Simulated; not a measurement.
# Al4Cu: further runs on a relaxed guess, part 3 of 3

Aim: for this structure of Al4Cu, see whether it has a gap, which orbitals make up the states near it and how charge is shared, tighten the relaxation, test it by its phonons and get its elastic tensor.

DFT PBE, scalar-relativistic, plane waves, PAW. Earlier steps stand in the parts before.

## (6) Linear response at Γ

Input file input.yaml:

```yaml
crystal:
  lattice:
    - [-1.4177108291, 1.4177108291, 9.5458583843]
    - [1.4177108291, -1.4177108291, 9.5458583843]
    - [1.4177108291, 1.4177108291, -9.5458583843]
  atoms:
    - { symbol: Al, position: [0.5881621843, 0.5881621843, 0.0] }
    - { symbol: Al, position: [0.1962371519, 0.1962371519, 0.0] }
    - { symbol: Al, position: [0.8037628481, 0.8037628481, 0.0] }
    - { symbol: Al, position: [0.4118378157, 0.4118378157, 0.0] }
    - { symbol: Cu, position: [0.0, 0.0, 0.0] }
basis:
  ecutwfc: 420
kpoints:
  mp_grid: { grid: [18, 18, 18] }
hamiltonian:
  xc: pbe
scf:
  occupations: { method: fermi_dirac, width: 0.15 }
output:
  eigenvalues: true
phonons:
  method: dfpt
  eigenvectors: true
```

Launch:

```
dft run input.yaml --threads 1 --pin off --max-ram 3072MiB --backend cpu --events-out ev --progress --plain --runs-dir out
```

Output:

```text
Warning: RAYON_NUM_THREADS=1 ignored (pool sized by the plan → 1); use --threads N
zone centre: on kpoints.mp_grid the ground state, and the responses unless they are solved on pairs of k-points, stand on 865 of the mesh's 5832 k-points, reduced under 4 symmetry operations, with k and −k counted as one. Each operation leaves every solved displacement unchanged or reverses it
[... 9 set-up lines as earlier in the session ...]
Crystal: 5 atoms, lattice volume = 76.745 Å³
Basis set: ecut = 420 eV, 1507 PW (Γ), exchange–correlation on 144×144×144 points (8 copies of the dense FFT grid, shifted against one another)
Bands: 21, of which v1, the nominal top of the filled ones, is band 16 counted from 1 (15 counted from 0)
[... 1 set-up line as earlier in the session ...]
k-points: 865 of 5832 (irreducible under 4 space group operations, time reversal used)
[... 8 set-up lines as earlier in the session ...]
SCF iter   1: F=—  HF=-8775.598682 eV  |F-HF|=—  |Δ(HF+E_count)|=         —  Δρ=1.08e-3  dr2=9.91e-4  ethr=1.77e-3  ⟨swp⟩=6.8  Hψ=99312  notcnv=0
preconditioner: auto → Kerker (q_TF=auto, 2.346 Å⁻¹)  [metal: Δε(μ)=0.002 eV  Ē_g=7.281 eV  σ=0.150 eV  W_gap=0.00  n_scr=14 (ndim 8)  ℏωp=20.3 eV  f_vac=0.000  D(μ)=1.86/eV (n_scr^D=6)]
SCF iter   2: F=—  HF=-8775.598778 eV  |F-HF|=—  |Δ(HF+E_count)|=   9.60e-5  Δρ=7.59e-4  dr2=8.53e-4  ethr=3.20e-6  ⟨swp⟩=1.9  Hψ=29208  notcnv=0  defer=1
SCF iter   3: F=—  HF=-8775.598746 eV  |F-HF|=—  |Δ(HF+E_count)|=   3.23e-5  Δρ=3.26e-4  dr2=1.83e-4  ethr=2.75e-6  ⟨swp⟩=1.2  Hψ=19956  notcnv=0  defer=1
SCF iter   4: F=—  HF=-8775.598742 eV  |F-HF|=—  |Δ(HF+E_count)|=   4.25e-6  Δρ=3.58e-4  dr2=5.77e-5  ethr=5.91e-7  ⟨swp⟩=2.2  Hψ=27369  notcnv=0  defer=1
SCF iter   5: F=—  HF=-8775.598723 eV  |F-HF|=—  |Δ(HF+E_count)|=   1.86e-5  Δρ=4.34e-5  dr2=1.74e-6  ethr=1.86e-7  ⟨swp⟩=2.3  Hψ=27878  notcnv=0  defer=1
SCF iter   6: F=—  HF=-8775.598746 eV  |F-HF|=—  |Δ(HF+E_count)|=   2.32e-5  Δρ=4.91e-6  dr2=2.48e-8  ethr=5.61e-9  ⟨swp⟩=1.2  Hψ=18588  notcnv=0  defer=1
SCF iter   7: F=—  HF=-8775.598746 eV  |F-HF|=—  |Δ(HF+E_count)|=   9.42e-9  Δρ=3.10e-6  dr2=5.39e-9  ethr=8.01e-11  ⟨swp⟩=2.6  Hψ=31711  notcnv=0  defer=1
SCF iter   8: F=—  HF=-8775.598746 eV  |F-HF|=—  |Δ(HF+E_count)|=  8.00e-11  Δρ=4.00e-7  dr2=1.24e-10  ethr=1.74e-11  ⟨swp⟩=1.1  Hψ=18265  notcnv=0  defer=1
SCF iter   9: F=-8775.598746 eV  HF=-8775.598746 eV  |F-HF|=9.09e-12  |Δ(HF+E_count)|=  3.27e-11  Δρ=8.35e-8  dr2=9.32e-12  ethr=1.00e-12  ⟨swp⟩=3.8  Hψ=82665  notcnv=0
SCF 1 converged in 9 iterations: F = -8775.598746 eV  dr2 = 9.32e-12
DFPT response loops at Γ: preconditioner auto → Kerker (q_TF=auto, 2.346 Å⁻¹) (partly filled bands, converged f_vac=0.000); β = 1.00, the filter's whole step (`scf.mixing.beta` (0.50) is not read by the response loops under this deck's `scf.mixing.preconditioner`; to damp them name `kerker` or `kerker_dos`, under which they read `scf.mixing.beta`, and type it under 1.00, their step now; both keys bind the ground state too); Broyden in place of MSR1
the response loops of the zone centre start from zero, take more passes and end by a threshold: the memory limit or budget leaves too little room for the subspace of the ground state's own states beside the solves, or none could be made (phonons.method)
```

Wall time 25 min (1 thread of Intel Xeon 6975P-C (Granite Rapids), shared host).

The run hit its time limit, so its numbers aren't used.

## (7) Strained cells: the elastic tensor

Edit input.yaml of step 6 so:

```diff
@@ -20,5 +20,8 @@
 output:
+  forces: true
+  stress: true
   eigenvalues: true
-phonons:
-  method: dfpt
-  eigenvectors: true
+elastic:
+  mode: relaxed_ion
+  amplitude: 0.005
+  stencil: two_point
```

Launch:

```
dft run input.yaml --threads 1 --pin off --max-ram 3072MiB --backend cpu --events-out ev --progress --plain --runs-dir out
```

Output:

```text
Warning: RAYON_NUM_THREADS=1 ignored (pool sized by the plan → 1); use --threads N
band count auto-derived: 22 (N_el = 31.0; filled up to band 16; 21 by the electrons, moments and atoms)
[... 9 set-up lines as earlier in the session ...]
Crystal: 5 atoms, lattice volume = 76.745 Å³
Basis set: ecut = 420 eV, 1507 PW (Γ), exchange–correlation on 144×144×144 points (8 copies of the dense FFT grid, shifted against one another)
Bands: 22, of which v1, the nominal top of the filled ones, is band 16 counted from 1 (15 counted from 0)
[... 2 set-up lines as earlier in the session ...]
k-points: 480 of 5832
[... 8 set-up lines as earlier in the session ...]
SCF iter   1: F=—  HF=-8775.598707 eV  |F-HF|=—  |Δ(HF+E_count)|=         —  Δρ=1.07e-3  dr2=1.12e-3  ethr=1.77e-3  ⟨swp⟩=7.0  Hψ=58324  notcnv=0
preconditioner: auto → Kerker (q_TF=auto, 2.346 Å⁻¹)  [metal: Δε(μ)=0.002 eV  Ē_g=7.709 eV  σ=0.150 eV  W_gap=0.00  n_scr=14 (ndim 8)  ℏωp=20.3 eV  f_vac=0.000  D(μ)=1.86/eV (n_scr^D=6)]
SCF iter   2: F=—  HF=-8775.598763 eV  |F-HF|=—  |Δ(HF+E_count)|=   5.62e-5  Δρ=7.60e-4  dr2=8.02e-4  ethr=3.62e-6  ⟨swp⟩=1.8  Hψ=15936  notcnv=0
SCF iter   3: F=—  HF=-8775.598745 eV  |F-HF|=—  |Δ(HF+E_count)|=   1.80e-5  Δρ=6.15e-4  dr2=1.71e-4  ethr=2.59e-6  ⟨swp⟩=2.3  Hψ=15198  notcnv=0
SCF iter   4: F=—  HF=-8775.598713 eV  |F-HF|=—  |Δ(HF+E_count)|=   3.20e-5  Δρ=5.62e-5  dr2=2.36e-6  ethr=5.53e-7  ⟨swp⟩=2.1  Hψ=14401  notcnv=0
SCF iter   5: F=—  HF=-8775.598747 eV  |F-HF|=—  |Δ(HF+E_count)|=   3.38e-5  Δρ=5.71e-5  dr2=1.87e-6  ethr=7.61e-9  ⟨swp⟩=2.1  Hψ=17518  notcnv=0
SCF iter   6: F=—  HF=-8775.598746 eV  |F-HF|=—  |Δ(HF+E_count)|=   1.63e-7  Δρ=1.20e-5  dr2=8.85e-8  ethr=6.04e-9  ⟨swp⟩=1.0  Hψ=10505  notcnv=0
SCF iter   7: F=—  HF=-8775.598746 eV  |F-HF|=—  |Δ(HF+E_count)|=   1.12e-8  Δρ=2.70e-6  dr2=1.02e-8  ethr=2.85e-10  ⟨swp⟩=2.2  Hψ=13746  notcnv=0
SCF iter   8: F=—  HF=-8775.598746 eV  |F-HF|=—  |Δ(HF+E_count)|=  4.37e-10  Δρ=8.59e-7  dr2=1.37e-9  ethr=3.29e-11  ⟨swp⟩=1.2  Hψ=11059  notcnv=0
SCF iter   9: F=—  HF=-8775.598746 eV  |F-HF|=—  |Δ(HF+E_count)|=  1.02e-10  Δρ=2.87e-7  dr2=2.07e-10  ethr=4.41e-12  ⟨swp⟩=1.1  Hψ=10523  notcnv=0
SCF iter  10: F=—  HF=-8775.598746 eV  |F-HF|=—  |Δ(HF+E_count)|=  2.00e-11  Δρ=7.95e-8  dr2=4.02e-12  ethr=6.69e-13 (applied; sched 1.00e-12)  ⟨swp⟩=2.0  Hψ=13534  notcnv=0
SCF iter  11: F=—  HF=-8775.598746 eV  |F-HF|=—  |Δ(HF+E_count)|=  1.82e-12  Δρ=1.23e-8  dr2=1.36e-13  ethr=1.30e-14 (applied; sched 1.00e-12)  ⟨swp⟩=2.0  Hψ=13809  notcnv=0  defer=54
SCF iter  12: F=-8775.598746 eV  HF=-8775.598746 eV  |F-HF|=1.82e-12  |Δ(HF+E_count)|=    0.00e0  Δρ=4.58e-9  dr2=1.39e-14  ethr=1.00e-12  ⟨swp⟩=3.8  Hψ=29477  notcnv=0
SCF 1 converged in 12 iterations: F = -8775.598746 eV  dr2 = 1.39e-14
relax step   1: F+E_penalty+E_count = -8775.59874643 eV  Δ(F+E_penalty+E_count) = +0.000e0 eV  max|allowed force component| = 9.946e-4 eV/Å  Δτ_max = 0.0000 Å  (12 SCF iters, accepted)
[... 2 set-up lines as earlier in the session ...]
iter 1 solved again at ethr=8.85e-7 eV; its pass at ethr=3.10e-3 eV (dr2=2.74e-4 eV) is discarded
SCF iter   1: F=—  HF=-8775.598721 eV  |F-HF|=—  |Δ(HF+E_count)|=         —  Δρ=1.14e-4  dr2=8.73e-5  ethr=8.85e-7  ⟨swp⟩=2.2  Hψ=78087  notcnv=0
preconditioner: auto → Kerker (q_TF=auto, 2.346 Å⁻¹)  [metal: Δε(μ)=0.002 eV  Ē_g=7.705 eV  σ=0.150 eV  W_gap=0.00  n_scr=14 (ndim 8)  ℏωp=20.3 eV  f_vac=0.000  D(μ)=1.86/eV (n_scr^D=6)]
SCF iter   2: F=—  HF=-8775.598729 eV  |F-HF|=—  |Δ(HF+E_count)|=   8.32e-6  Δρ=4.96e-5  dr2=3.45e-5  ethr=2.82e-7  ⟨swp⟩=1.0  Hψ=10568  notcnv=0
SCF iter   3: F=—  HF=-8775.598727 eV  |F-HF|=—  |Δ(HF+E_count)|=   2.35e-6  Δρ=8.06e-5  dr2=6.12e-6  ethr=1.11e-7  ⟨swp⟩=1.4  Hψ=11755  notcnv=0
SCF iter   4: F=—  HF=-8775.598724 eV  |F-HF|=—  |Δ(HF+E_count)|=   2.74e-6  Δρ=6.67e-6  dr2=2.36e-8  ethr=1.97e-8  ⟨swp⟩=2.1  Hψ=13366  notcnv=0
SCF iter   5: F=—  HF=-8775.598747 eV  |F-HF|=—  |Δ(HF+E_count)|=   2.24e-5  Δρ=9.18e-7  dr2=8.52e-10  ethr=7.61e-11  ⟨swp⟩=2.2  Hψ=16159  notcnv=0
SCF iter   6: F=—  HF=-8775.598747 eV  |F-HF|=—  |Δ(HF+E_count)|=  4.46e-10  Δρ=3.61e-7  dr2=9.69e-11  ethr=2.75e-12  ⟨swp⟩=2.0  Hψ=15178  notcnv=0
SCF iter   7: F=—  HF=-8775.598747 eV  |F-HF|=—  |Δ(HF+E_count)|=  3.27e-11  Δρ=1.17e-7  dr2=9.45e-12  ethr=3.13e-13 (applied; sched 1.00e-12)  ⟨swp⟩=2.5  Hψ=18891  notcnv=0
SCF iter   8: F=—  HF=-8775.598747 eV  |F-HF|=—  |Δ(HF+E_count)|=  3.64e-12  Δρ=2.70e-8  dr2=7.19e-13  ethr=3.05e-14 (applied; sched 1.00e-12)  ⟨swp⟩=2.7  Hψ=18527  notcnv=0
SCF iter   9: F=-8775.598747 eV  HF=-8775.598747 eV  |F-HF|=3.64e-12  |Δ(HF+E_count)|=  1.82e-12  Δρ=2.59e-9  dr2=6.63e-15  ethr=1.00e-12  ⟨swp⟩=4.0  Hψ=32861  notcnv=0
SCF 2 converged in 9 iterations: F = -8775.598747 eV  dr2 = 6.63e-15
relax step   2: F+E_penalty+E_count = -8775.59874658 eV  Δ(F+E_penalty+E_count) = -1.513e-7 eV  max|allowed force component| = 2.640e-4 eV/Å  Δτ_max = 0.0001 Å  (9 SCF iters, accepted)
[... 1 set-up line as earlier in the session ...]
iter 1 solved again at ethr=2.01e-10 eV; its pass at ethr=3.10e-3 eV (dr2=6.24e-8 eV) is discarded
SCF iter   1: F=—  HF=-8775.598735 eV  |F-HF|=—  |Δ(HF+E_count)|=         —  Δρ=2.92e-6  dr2=6.30e-8  ethr=2.01e-10  ⟨swp⟩=1.0  Hψ=51959  notcnv=0
preconditioner: auto → Kerker (q_TF=auto, 2.346 Å⁻¹)  [metal: Δε(μ)=0.001 eV  Ē_g=7.707 eV  σ=0.150 eV  W_gap=0.00  n_scr=14 (ndim 8)  ℏωp=20.3 eV  f_vac=0.000  D(μ)=1.86/eV (n_scr^D=6)]
SCF iter   2: F=—  HF=-8775.598747 eV  |F-HF|=—  |Δ(HF+E_count)|=   1.11e-5  Δρ=1.69e-6  dr2=3.08e-8  ethr=2.01e-10  ⟨swp⟩=2.0  Hψ=16019  notcnv=0
SCF iter   3: F=—  HF=-8775.598747 eV  |F-HF|=—  |Δ(HF+E_count)|=   2.80e-9  Δρ=1.12e-6  dr2=9.12e-10  ethr=9.93e-11  ⟨swp⟩=1.3  Hψ=10756  notcnv=0
SCF iter   4: F=—  HF=-8775.598747 eV  |F-HF|=—  |Δ(HF+E_count)|=  1.73e-10  Δρ=7.04e-7  dr2=3.31e-10  ethr=2.94e-12  ⟨swp⟩=2.2  Hψ=17025  notcnv=0
SCF iter   5: F=—  HF=-8775.598747 eV  |F-HF|=—  |Δ(HF+E_count)|=  1.82e-11  Δρ=1.71e-7  dr2=2.15e-11  ethr=1.07e-12  ⟨swp⟩=2.1  Hψ=12615  notcnv=0
SCF iter   6: F=—  HF=-8775.598747 eV  |F-HF|=—  |Δ(HF+E_count)|=  7.28e-12  Δρ=5.16e-8  dr2=2.05e-12  ethr=6.93e-14 (applied; sched 1.00e-12)  ⟨swp⟩=2.1  Hψ=14715  notcnv=0
SCF iter   7: F=—  HF=-8775.598747 eV  |F-HF|=—  |Δ(HF+E_count)|=  1.82e-12  Δρ=2.34e-8  dr2=3.43e-13  ethr=6.62e-15 (applied; sched 1.00e-12)  ⟨swp⟩=2.3  Hψ=15458  notcnv=0
SCF iter   8: F=-8775.598747 eV  HF=-8775.598747 eV  |F-HF|=0.00e0  |Δ(HF+E_count)|=  3.64e-12  Δρ=8.20e-9  dr2=6.07e-14  ethr=1.00e-12  ⟨swp⟩=3.6  Hψ=28360  notcnv=0
SCF 3 converged in 8 iterations: F = -8775.598747 eV  dr2 = 6.07e-14
relax step   3: F+E_penalty+E_count = -8775.59874659 eV  Δ(F+E_penalty+E_count) = -1.490e-8 eV  max|allowed force component| = 2.796e-5 eV/Å  Δτ_max = 0.0001 Å  (8 SCF iters, accepted)
[... from here on, the SCF cycles and remarks between the steps are left out ...]
relax step   1: F+E_penalty+E_count = -8775.59798217 eV  Δ(F+E_penalty+E_count) = +0.000e0 eV  max|allowed force component| = 9.745e-3 eV/Å  Δτ_max = 0.0000 Å  (12 SCF iters, accepted)
relax step   2: F+E_penalty+E_count = -8775.59800054 eV  Δ(F+E_penalty+E_count) = -1.837e-5 eV  max|allowed force component| = 2.226e-4 eV/Å  Δτ_max = 0.0019 Å  (9 SCF iters, accepted)
relax step   3: F+E_penalty+E_count = -8775.59800055 eV  Δ(F+E_penalty+E_count) = -8.426e-9 eV  max|allowed force component| = 1.449e-5 eV/Å  Δτ_max = 0.0000 Å  (7 SCF iters, accepted)
relax step   1: F+E_penalty+E_count = -8775.59802321 eV  Δ(F+E_penalty+E_count) = +0.000e0 eV  max|allowed force component| = 9.129e-3 eV/Å  Δτ_max = 0.0000 Å  (13 SCF iters, accepted)
relax step   2: F+E_penalty+E_count = -8775.59803922 eV  Δ(F+E_penalty+E_count) = -1.601e-5 eV  max|allowed force component| = 1.818e-4 eV/Å  Δτ_max = 0.0017 Å  (9 SCF iters, accepted)
relax step   3: F+E_penalty+E_count = -8775.59803923 eV  Δ(F+E_penalty+E_count) = -6.987e-9 eV  max|allowed force component| = 2.231e-6 eV/Å  Δτ_max = 0.0000 Å  (7 SCF iters, accepted)
relax step   1: F+E_penalty+E_count = -8775.59782585 eV  Δ(F+E_penalty+E_count) = +0.000e0 eV  max|allowed force component| = 5.049e-3 eV/Å  Δτ_max = 0.0000 Å  (12 SCF iters, accepted)
relax step   2: F+E_penalty+E_count = -8775.59783001 eV  Δ(F+E_penalty+E_count) = -4.156e-6 eV  max|allowed force component| = 2.477e-4 eV/Å  Δτ_max = 0.0009 Å  (9 SCF iters, accepted)
relax step   3: F+E_penalty+E_count = -8775.59783002 eV  Δ(F+E_penalty+E_count) = -1.276e-8 eV  max|allowed force component| = 1.522e-5 eV/Å  Δτ_max = 0.0000 Å  (7 SCF iters, accepted)
relax step   1: F+E_penalty+E_count = -8775.59785899 eV  Δ(F+E_penalty+E_count) = +0.000e0 eV  max|allowed force component| = 5.047e-3 eV/Å  Δτ_max = 0.0000 Å  (14 SCF iters, accepted)
relax step   2: F+E_penalty+E_count = -8775.59786338 eV  Δ(F+E_penalty+E_count) = -4.385e-6 eV  max|allowed force component| = 2.112e-4 eV/Å  Δτ_max = 0.0009 Å  (9 SCF iters, accepted)
relax step   3: F+E_penalty+E_count = -8775.59786338 eV  Δ(F+E_penalty+E_count) = -7.927e-9 eV  max|allowed force component| = 2.794e-6 eV/Å  Δτ_max = 0.0000 Å  (7 SCF iters, accepted)
iter 1 solved again at ethr=1.30e-12 eV; its pass at ethr=3.10e-3 eV (dr2=4.02e-10 eV) is discarded
SCF iter   1: F=—  HF=-8775.597853 eV  |F-HF|=—  |Δ(HF+E_count)|=         —  Δρ=7.96e-7  dr2=4.73e-10  ethr=1.30e-12  ⟨swp⟩=2.4  Hψ=60514  notcnv=0
SCF iter   2: F=—  HF=-8775.597863 eV  |F-HF|=—  |Δ(HF+E_count)|=   1.06e-5  Δρ=3.14e-7  dr2=5.45e-11  ethr=1.30e-12  ⟨swp⟩=3.1  Hψ=22809  notcnv=0
SCF iter   3: F=—  HF=-8775.597863 eV  |F-HF|=—  |Δ(HF+E_count)|=  2.36e-11  Δρ=2.17e-7  dr2=2.92e-11  ethr=1.76e-13 (applied; sched 1.00e-12)  ⟨swp⟩=1.0  Hψ=10560  notcnv=0
SCF iter   4: F=—  HF=-8775.597863 eV  |F-HF|=—  |Δ(HF+E_count)|=  9.09e-12  Δρ=1.62e-7  dr2=1.78e-11  ethr=9.42e-14 (applied; sched 1.00e-12)  ⟨swp⟩=1.0  Hψ=10560  notcnv=0
SCF iter   5: F=—  HF=-8775.597863 eV  |F-HF|=—  |Δ(HF+E_count)|=  3.64e-12  Δρ=1.09e-7  dr2=8.90e-12  ethr=5.75e-14 (applied; sched 1.00e-12)  ⟨swp⟩=1.0  Hψ=10560  notcnv=0
SCF iter   6: F=—  HF=-8775.597863 eV  |F-HF|=—  |Δ(HF+E_count)|=  3.64e-12  Δρ=8.89e-8  dr2=5.92e-12  ethr=2.87e-14 (applied; sched 1.00e-12)  ⟨swp⟩=1.0  Hψ=10560  notcnv=0
SCF iter   7: F=—  HF=-8775.597863 eV  |F-HF|=—  |Δ(HF+E_count)|=  3.64e-12  Δρ=7.70e-8  dr2=4.42e-12  ethr=1.91e-14 (applied; sched 1.00e-12)  ⟨swp⟩=1.0  Hψ=10560  notcnv=0
SCF iter   8: F=—  HF=-8775.597863 eV  |F-HF|=—  |Δ(HF+E_count)|=  3.64e-12  Δρ=4.93e-8  dr2=1.81e-12  ethr=1.43e-14 (applied; sched 1.00e-12)  ⟨swp⟩=1.0  Hψ=10560  notcnv=0
SCF iter   9: F=—  HF=-8775.597863 eV  |F-HF|=—  |Δ(HF+E_count)|=  1.82e-12  Δρ=2.03e-8  dr2=3.06e-13  ethr=5.83e-15 (applied; sched 1.00e-12)  ⟨swp⟩=1.2  Hψ=10939  notcnv=0
iter 10 did not close the SCF: its close was put off for the readings that it lacked (scf_convergence_deferred on its scf_iter line)
SCF iter  10: F=-8775.597863 eV  HF=-8775.597863 eV  |F-HF|=1.82e-12  |Δ(HF+E_count)|=  1.82e-12  Δρ=3.38e-10  dr2=2.27e-16  ethr=9.86e-16 (applied; sched 1.00e-12)  ⟨swp⟩=2.2  Hψ=15307  notcnv=0
iter 11 did not close the SCF: its close was put off for the readings that it lacked (scf_convergence_deferred on its scf_iter line)
SCF iter  11: F=-8775.597863 eV  HF=-8775.597863 eV  |F-HF|=1.82e-12  |Δ(HF+E_count)|=  1.82e-12  Δρ=1.27e-10  dr2=1.54e-17  ethr=3.23e-16 (applied; sched 1.00e-12)  ⟨swp⟩=1.0  Hψ=10560  notcnv=0
iter 12 did not close the SCF: its close was put off for the readings that it lacked (scf_convergence_deferred on its scf_iter line)
SCF iter  12: F=-8775.597863 eV  HF=-8775.597863 eV  |F-HF|=0.00e0  |Δ(HF+E_count)|=    0.00e0  Δρ=3.56e-11  dr2=1.21e-18  ethr=3.23e-16 (applied; sched 1.00e-12)  ⟨swp⟩=1.0  Hψ=10560  notcnv=0
iter 13 did not close the SCF: its close was put off for the readings that it lacked (scf_convergence_deferred on its scf_iter line)
SCF iter  13: F=-8775.597863 eV  HF=-8775.597863 eV  |F-HF|=3.64e-12  |Δ(HF+E_count)|=  1.82e-12  Δρ=2.23e-11  dr2=2.49e-19  ethr=3.23e-16 (applied; sched 1.00e-12)  ⟨swp⟩=1.0  Hψ=10560  notcnv=0
SCF iter  14: F=-8775.597863 eV  HF=-8775.597863 eV  |F-HF|=0.00e0  |Δ(HF+E_count)|=    0.00e0  Δρ=6.86e-12  dr2=4.08e-20  ethr=1.00e-12  ⟨swp⟩=1.0  Hψ=23040  notcnv=0
SCF 20 converged in 14 iterations: F = -8775.597863 eV  dr2 = 4.08e-20
Symmetry: 4 space group operations
k-points: 1550 of 5832
iter 1 solved again at ethr=2.45e-5 eV; its pass at ethr=3.10e-3 eV (dr2=7.60e-3 eV) is discarded
SCF iter   1: F=—  HF=-8775.601299 eV  |F-HF|=—  |Δ(HF+E_count)|=         —  Δρ=5.86e-3  dr2=7.54e-3  ethr=2.45e-5  ⟨swp⟩=1.3  Hψ=233071  notcnv=0
SCF iter   2: F=—  HF=-8775.599156 eV  |F-HF|=—  |Δ(HF+E_count)|=   2.14e-3  Δρ=2.95e-3  dr2=2.16e-3  ethr=2.43e-5  ⟨swp⟩=1.1  Hψ=34299  notcnv=0
SCF iter   3: F=—  HF=-8775.598523 eV  |F-HF|=—  |Δ(HF+E_count)|=   6.34e-4  Δρ=1.78e-4  dr2=1.75e-5  ethr=6.95e-6  ⟨swp⟩=2.6  Hψ=56088  notcnv=0
SCF iter   4: F=—  HF=-8775.598520 eV  |F-HF|=—  |Δ(HF+E_count)|=   2.91e-6  Δρ=4.99e-5  dr2=1.26e-6  ethr=5.64e-8  ⟨swp⟩=2.7  Hψ=53401  notcnv=0
SCF iter   5: F=—  HF=-8775.598542 eV  |F-HF|=—  |Δ(HF+E_count)|=   2.18e-5  Δρ=3.62e-5  dr2=6.32e-7  ethr=4.06e-9  ⟨swp⟩=2.0  Hψ=57061  notcnv=0
SCF iter   6: F=—  HF=-8775.598541 eV  |F-HF|=—  |Δ(HF+E_count)|=   1.33e-7  Δρ=9.45e-6  dr2=4.41e-8  ethr=2.04e-9  ⟨swp⟩=2.2  Hψ=43456  notcnv=0
SCF iter   7: F=—  HF=-8775.598541 eV  |F-HF|=—  |Δ(HF+E_count)|=   9.33e-9  Δρ=1.52e-6  dr2=1.13e-9  ethr=1.42e-10  ⟨swp⟩=2.1  Hψ=45338  notcnv=0
SCF iter   8: F=—  HF=-8775.598541 eV  |F-HF|=—  |Δ(HF+E_count)|=  2.16e-10  Δρ=2.01e-7  dr2=2.11e-11  ethr=3.65e-12  ⟨swp⟩=2.2  Hψ=48466  notcnv=0
SCF iter   9: F=—  HF=-8775.598541 eV  |F-HF|=—  |Δ(HF+E_count)|=  1.82e-12  Δρ=9.06e-9  dr2=8.83e-14  ethr=1.00e-12  ⟨swp⟩=3.5  Hψ=135097  notcnv=0
SCF iter  10: F=—  HF=-8775.598541 eV  |F-HF|=—  |Δ(HF+E_count)|=  3.64e-12  Δρ=1.31e-8  dr2=1.07e-13  ethr=1.00e-12  ⟨swp⟩=4.0  Hψ=96475  notcnv=0
SCF iter  11: F=-8775.598541 eV  HF=-8775.598541 eV  |F-HF|=0.00e0  |Δ(HF+E_count)|=  1.82e-12  Δρ=1.19e-9  dr2=1.91e-15  ethr=1.00e-12  ⟨swp⟩=2.1  Hψ=106439  notcnv=0
SCF 21 converged in 11 iterations: F = -8775.598541 eV  dr2 = 1.91e-15
relax step   1: F+E_penalty+E_count = -8775.59854143 eV  Δ(F+E_penalty+E_count) = +0.000e0 eV  max|allowed force component| = 6.659e-3 eV/Å  Δτ_max = 0.0000 Å  (11 SCF iters, accepted)
iter 1 solved again at ethr=3.97e-9 eV; its pass at ethr=3.10e-3 eV (dr2=1.23e-6 eV) is discarded
SCF iter   1: F=—  HF=-8775.598549 eV  |F-HF|=—  |Δ(HF+E_count)|=         —  Δρ=4.17e-5  dr2=1.30e-6  ethr=3.97e-9  ⟨swp⟩=2.1  Hψ=188035  notcnv=0
SCF iter   2: F=—  HF=-8775.598560 eV  |F-HF|=—  |Δ(HF+E_count)|=   1.10e-5  Δρ=2.69e-5  dr2=5.50e-7  ethr=3.97e-9  ⟨swp⟩=1.0  Hψ=33889  notcnv=0
SCF iter   3: F=—  HF=-8775.598560 eV  |F-HF|=—  |Δ(HF+E_count)|=   8.04e-8  Δρ=2.06e-6  dr2=2.87e-9  ethr=1.77e-9  ⟨swp⟩=1.5  Hψ=37807  notcnv=0
Step cancelled. What follows is not a result of the run: it is the report of the last solve that finished, which converged after 11 SCF iterations.
Free energy (F): -8775.598541 eV
Harris-Foulkes:  -8775.598541 eV  (|F-HF|=0.00e0)
Internal energy: -8775.462065 eV  (E = F + TS)
E sigma→0 (E₀):  -8775.530303 eV
Entropy (-TS):   -0.136476 eV (-27.295 meV/atom)
Fermi energy:    9.580720 eV
--- Per-component energies (eV) ---
  E_band       = -453.568361
  E_kinetic    = 391.679623
  E_local      = -8523.909562  (includes V_loc(G=0)·N_el)
  E_nonlocal   = 427.893427
  E_hartree    = 3972.747097
  E_xc         = -249.237678
  E_vxc        = -232.421309  (∫ρ·V_xc dr)
  E_paw        = -3529.924178  (= ΣΔE_a)
  E_vpaw       = -462.305009  (= ΣTr[D̂ρ^β])
  E_aug_tail   = 0.000274  (compensation charges beyond the density's cutoff)
  E_ewald      = -1264.711067
  E_smearing   = -0.136476  (= −TS)
  E_closure    = 0.000000  (closes the sum)
  Σ components = -8775.598541   (vs F -8775.598541, Δ=0.00e0)
--- Forces (eV/Å), atoms counted from 1 ---
  atom   1  Al     0.00000000     0.00665938     0.00002968
  atom   2  Al     0.00000000    -0.00511155    -0.00001115
  atom   3  Al     0.00000000     0.00511155     0.00001115
  atom   4  Al     0.00000000    -0.00665938    -0.00002968
  atom   5  Cu     0.00000000     0.00000000     0.00000000
  max |Σ_I F_I| component: 8.67e-19 eV/Å
End of that report.
Error: SIGTERM received: cancelled by the caller after 3 completed SCF iterations
```

Wall time 15 min (1 thread of Intel Xeon 6975P-C (Granite Rapids), shared host).

Time ran out before the run ended; nothing from it is used below.

## (8) Results

The summary covers parts 1 to 3.

| quantity | value |
| --- | --- |
| gap | none (metal) |
| states at the Fermi level | 1.77 per eV per cell |
| Bader charges | Al +0.01 to +0.54, Cu -1.11 e |

What this shows: Bands cross the Fermi level: a metal at this level of theory. Of the projected weight within 0.25 eV of the Fermi level, the largest part is Al 3p (61 %) and Al 3s (28 %). Bader charges reach 1.1 e, so charge transfer in this metal is strong.
